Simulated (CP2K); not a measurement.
**CBr2Cl2 (dibromodichloromethane): B3LYP/6-31G(d) (spherical functions)**

Aim: the energy change on altering one bond length of CBr2Cl2 (dibromodichloromethane) at B3LYP/6-31G* (spherical functions), from 2 runs. 

The results are computed with CP2K 2026.2.

## Step 1: The system as given

CBr2Cl2: 5 atoms, total charge 0, spin state singlet. As SMILES, `ClC(Cl)(Br)Br`. The shape is that of a PBE0-D4/def2-TZVP optimisation.

Bond lengths: Cl1–C2 1.755 Å, C2–Cl3 1.755 Å, C2–Br4 1.940 Å, C2–Br5 1.940 Å. Angles: Cl1–C2–Cl3 109.9°, Cl1–C2–Br4 109.5°, Cl1–C2–Br5 109.5°, Cl3–C2–Br4 109.5°, Cl3–C2–Br5 109.5°, Br4–C2–Br5 109.1°.

## Step 2: The energy at B3LYP/6-31G(d) (spherical functions)

Contents of molecule.inp:

```
&GLOBAL
   PROJECT_NAME molecule
   RUN_TYPE ENERGY
   PRINT_LEVEL MEDIUM
&END

&FORCE_EVAL
   METHOD QS
   &DFT
      BASIS_SET_FILE_NAME ./6_31gs.basis
      POTENTIAL_FILE_NAME POTENTIAL
      &QS
         METHOD GAPW
         EPS_DEFAULT 1.0E-10
      &END
      &MGRID
         CUTOFF 280
         REL_CUTOFF 50
         NGRIDS 4
      &END
      &POISSON
         PERIODIC NONE
         POISSON_SOLVER MULTIPOLE
      &END
      &SCF
         SCF_GUESS ATOMIC
         EPS_SCF 1.0E-07
         MAX_SCF 150
         ADDED_MOS 10
         &DIAGONALIZATION
            ALGORITHM STANDARD
         &END
         &MIXING
            METHOD DIRECT_P_MIXING
            ALPHA 0.4
         &END
      &END
      &XC
         &XC_FUNCTIONAL
            &HYB_GGA_XC_B3LYP
            &END
         &END
         &HF
            FRACTION 0.2
            &SCREENING
               EPS_SCHWARZ 1.0E-10
            &END
            &MEMORY
               MAX_MEMORY 1050
            &END
         &END
      &END
      &PRINT
         &MOMENTS
            PERIODIC F
            REFERENCE COM
            MAX_MOMENT 1
         &END
         &MO ON
            ENERGIES T
            OCCUPATION_NUMBERS T
            NDIGITS 6
            &EACH
               QS_SCF 0
            &END
            ADD_LAST NUMERIC
         &END
         &LOWDIN ON
         &END
         &HIRSHFELD OFF
         &END
      &END
   &END
   &SUBSYS
      &CELL
         ABC 9.8 9.4 9.8
         PERIODIC NONE
      &END
      &COORD
         Cl     0.575900    -0.931900     1.411700
         C     -0.009600    -0.014800     0.034300
         Cl    -1.436900     0.900100     0.488900
         Br    -0.454900    -1.231600    -1.410000
         Br     1.375400     1.204500    -0.566200
      &END
      &TOPOLOGY
         &CENTER_COORDINATES
         &END
      &END
      &KIND Cl
         BASIS_SET 6-31Gs
         POTENTIAL ALL
         LEBEDEV_GRID 194
         RADIAL_GRID 100
      &END
      &KIND C
         BASIS_SET 6-31Gs
         POTENTIAL ALL
         LEBEDEV_GRID 194
         RADIAL_GRID 100
      &END
      &KIND Br
         BASIS_SET 6-31Gs
         POTENTIAL ALL
         LEBEDEV_GRID 194
         RADIAL_GRID 100
      &END
   &END
&END
```

Started as:

```
$ OMP_NUM_THREADS=1 cp2k.psmp -i molecule.inp -o molecule.out
```

The program printed:

```text
CP2K| version string:                                       CP2K version 2026.2
[...]
 GLOBAL| Method name                                                        CP2K
[...]
 GLOBAL| Run type                                                         ENERGY
[...]
 DFT| Spin restricted Kohn-Sham (RKS) calculation                            RKS
 DFT| Multiplicity                                                             1
[...]
 DFT| Charge                                                                   0
[...]
 FUNCTIONAL| HYB_GGA_XC_B3LYP:
[...]
 QS| Method:                                                                GAPW
[...]
 QS| Density cutoff [a.u.]:                                                140.0
[...]
 QS| Relative density cutoff [a.u.]:                                        25.0
[...]
                             - Atoms:                                          5
[...]
                             - Spherical basis functions:                    114
[...]
 Number of electrons:                                                        110
[...]
     1 P_Mix/Diag. 0.40E+00   14.4     0.35798446     -6106.9312315992 -6.11E+03
[...]
    13 DIIS/Diag.  0.89E-07    1.5     0.00000006     -6106.1982509067 -9.09E-12
  *** SCF run converged in    13 steps ***
[...]
  Overlap energy of the core charge distribution:               0.00000025077387
  Self energy of the core charge distribution:              -1809.06207910447279
  Core Hamiltonian energy:                                  -4688.12370243142868
  Hartree energy:                                             190.67814391335946
  Exchange-correlation energy:                                -24.23848763973779
  Hartree-Fock Exchange energy:                               -47.87786687212436
[...]
                     Mulliken Population Analysis
 #  Atom  Element  Kind  Atomic population                           Net charge
       1     Cl       1         16.904950                              0.095050
       2     C        2          6.309391                             -0.309391
       3     Cl       1         16.904814                              0.095186
       4     Br       3         34.940371                              0.059629
       5     Br       3         34.940474                              0.059526
 # Total charge                            110.000000                 -0.000000
[...]
  Dipole moment [Debye]
    X=  0.1140514E-01 Y= -0.9840405E-05 Z= -0.2898335E-01  Total=      0.0311466
 ENERGY| Total FORCE_EVAL ( QS ) energy [hartree]          -6106.198250906668363
[...]
```

It took 33 s on 1 thread of Arm Neoverse V2, shared host; peak memory 0.6 GiB.

## Step 3: The distorted shape, same level

Contents of calc.inp:

```
&FORCE_EVAL
 METHOD QS
 &DFT
  BASIS_SET_FILE_NAME ./6_31gs.basis
  POTENTIAL_FILE_NAME POTENTIAL
  &QS
   METHOD GAPW
   EPS_DEFAULT 1.0E-10
  &END QS
  &MGRID
   CUTOFF 280
   REL_CUTOFF 50
   NGRIDS 4
  &END MGRID
  &POISSON
   PERIODIC NONE
   POISSON_SOLVER MULTIPOLE
  &END POISSON
  &SCF
   SCF_GUESS ATOMIC
   EPS_SCF 1.0E-07
   MAX_SCF 80
   ADDED_MOS 5
   &DIAGONALIZATION
    ALGORITHM STANDARD
   &END DIAGONALIZATION
   &MIXING
    METHOD DIRECT_P_MIXING
    ALPHA 0.4
   &END MIXING
  &END SCF
  &XC
   &XC_FUNCTIONAL
    &HYB_GGA_XC_B3LYP
    &END HYB_GGA_XC_B3LYP
   &END XC_FUNCTIONAL
   &HF
    FRACTION 0.2
    &SCREENING
     EPS_SCHWARZ 1.0E-10
    &END SCREENING
    &MEMORY
     MAX_MEMORY 1050
    &END MEMORY
   &END HF
  &END XC
  &PRINT
   &MOMENTS
    PERIODIC F
    REFERENCE COM
    MAX_MOMENT 1
   &END MOMENTS
   &MO ON
    ENERGIES T
    OCCUPATION_NUMBERS T
    NDIGITS 6
    &EACH
     QS_SCF 0
    &END EACH
    ADD_LAST NUMERIC
   &END MO
   &LOWDIN ON
   &END LOWDIN
   &HIRSHFELD OFF
   &END HIRSHFELD
  &END PRINT
 &END DFT
 &SUBSYS
  &CELL
   ABC 10.2 9.8 9.8
   PERIODIC NONE
  &END CELL
  &COORD
   UNIT bohr
   Cl     0.3031688    -2.4522277     3.0081360
   C     -0.8032659    -0.7191598     0.4052272
   Cl    -3.5004720     1.0097506     1.2642967
   Br    -1.6447609    -3.0185786    -2.3241042
   Br     2.5991293     2.2761751    -1.0699629
  &END COORD
  &TOPOLOGY
   &CENTER_COORDINATES
   &END CENTER_COORDINATES
  &END TOPOLOGY
  &KIND Cl
   BASIS_SET 6-31Gs
   POTENTIAL ALL
   LEBEDEV_GRID 194
   RADIAL_GRID 100
  &END KIND
  &KIND C
   BASIS_SET 6-31Gs
   POTENTIAL ALL
   LEBEDEV_GRID 194
   RADIAL_GRID 100
  &END KIND
  &KIND Br
   BASIS_SET 6-31Gs
   POTENTIAL ALL
   LEBEDEV_GRID 194
   RADIAL_GRID 100
  &END KIND
 &END SUBSYS
&END FORCE_EVAL

&GLOBAL
 PROJECT calc
 RUN_TYPE ENERGY
 PRINT_LEVEL MEDIUM
&END GLOBAL
```

Started as:

```
$ OMP_NUM_THREADS=1 cp2k.psmp calc.inp > calc.out
```

The program printed:

```text
CP2K| version string:                                       CP2K version 2026.2
[...]
 GLOBAL| Method name                                                        CP2K
[...]
 GLOBAL| Run type                                                         ENERGY
[...]
 DFT| Spin restricted Kohn-Sham (RKS) calculation                            RKS
 DFT| Multiplicity                                                             1
[...]
 DFT| Charge                                                                   0
[...]
 FUNCTIONAL| HYB_GGA_XC_B3LYP:
[...]
 QS| Method:                                                                GAPW
[...]
 QS| Density cutoff [a.u.]:                                                140.0
[...]
 QS| Relative density cutoff [a.u.]:                                        25.0
[...]
                             - Atoms:                                          5
[...]
                             - Spherical basis functions:                    114
[...]
 Number of electrons:                                                        110
[...]
     1 P_Mix/Diag. 0.40E+00   13.8     0.33917733     -6106.6432665182 -6.11E+03
[...]
    15 DIIS/Diag.  0.43E-07    1.6     0.00000005     -6106.1660487263  0.00E+00
  *** SCF run converged in    15 steps ***
[...]
  Overlap energy of the core charge distribution:               0.00000014766433
  Self energy of the core charge distribution:              -1809.06207910447279
  Core Hamiltonian energy:                                  -4688.40325981484057
  Hartree energy:                                             190.94801444768555
  Exchange-correlation energy:                                -24.14027914061980
  Hartree-Fock Exchange energy:                               -47.84527814099064
[...]
                     Mulliken Population Analysis
 #  Atom  Element  Kind  Atomic population                           Net charge
       1     Cl       1         16.865059                              0.134941
       2     C        2          6.239325                             -0.239325
       3     Cl       1         16.864936                              0.135064
       4     Br       3         34.890565                              0.109435
       5     Br       3         35.140115                             -0.140115
 # Total charge                            110.000000                 -0.000000
[...]
  Dipole moment [Debye]
    X= -0.1672089E+01 Y= -0.1536986E+01 Z=  0.6104028E+00  Total=      2.3517653
 ENERGY| Total FORCE_EVAL ( QS ) energy [hartree]          -6106.166048726345252
[...]
```

Wall time 37 s (1 thread of Arm Neoverse V2, shared host); peak memory 0.64 GiB.

## Step 4: Results

At B3LYP/6-31G* (spherical functions):

| quantity | value |
| --- | --- |
| first shape: total energy | -6106.19825 Eh |
| first shape: dipole moment | 0.03 D |
| first shape: HOMO energy | -7.99 eV |
| first shape: LUMO energy | -2.35 eV |
| first shape: HOMO–LUMO gap | 5.64 eV |
| distorted shape: total energy | -6106.16605 Eh |
| distorted shape: dipole moment | 2.35 D |
| distorted shape: HOMO energy | -7.76 eV |
| distorted shape: LUMO energy | -4.49 eV |
| distorted shape: HOMO–LUMO gap | 3.26 eV |
| energy change with the C2–Br5 bond stretched from 1.940 to 2.523 Å | 0.876 eV |

**Reading.** With the C2–Br5 bond stretched from 1.940 to 2.523 Å the energy rises by 0.88 eV (20.2 kcal/mol). The first shape isn't relaxed at this level, so the change isn't measured from a minimum.
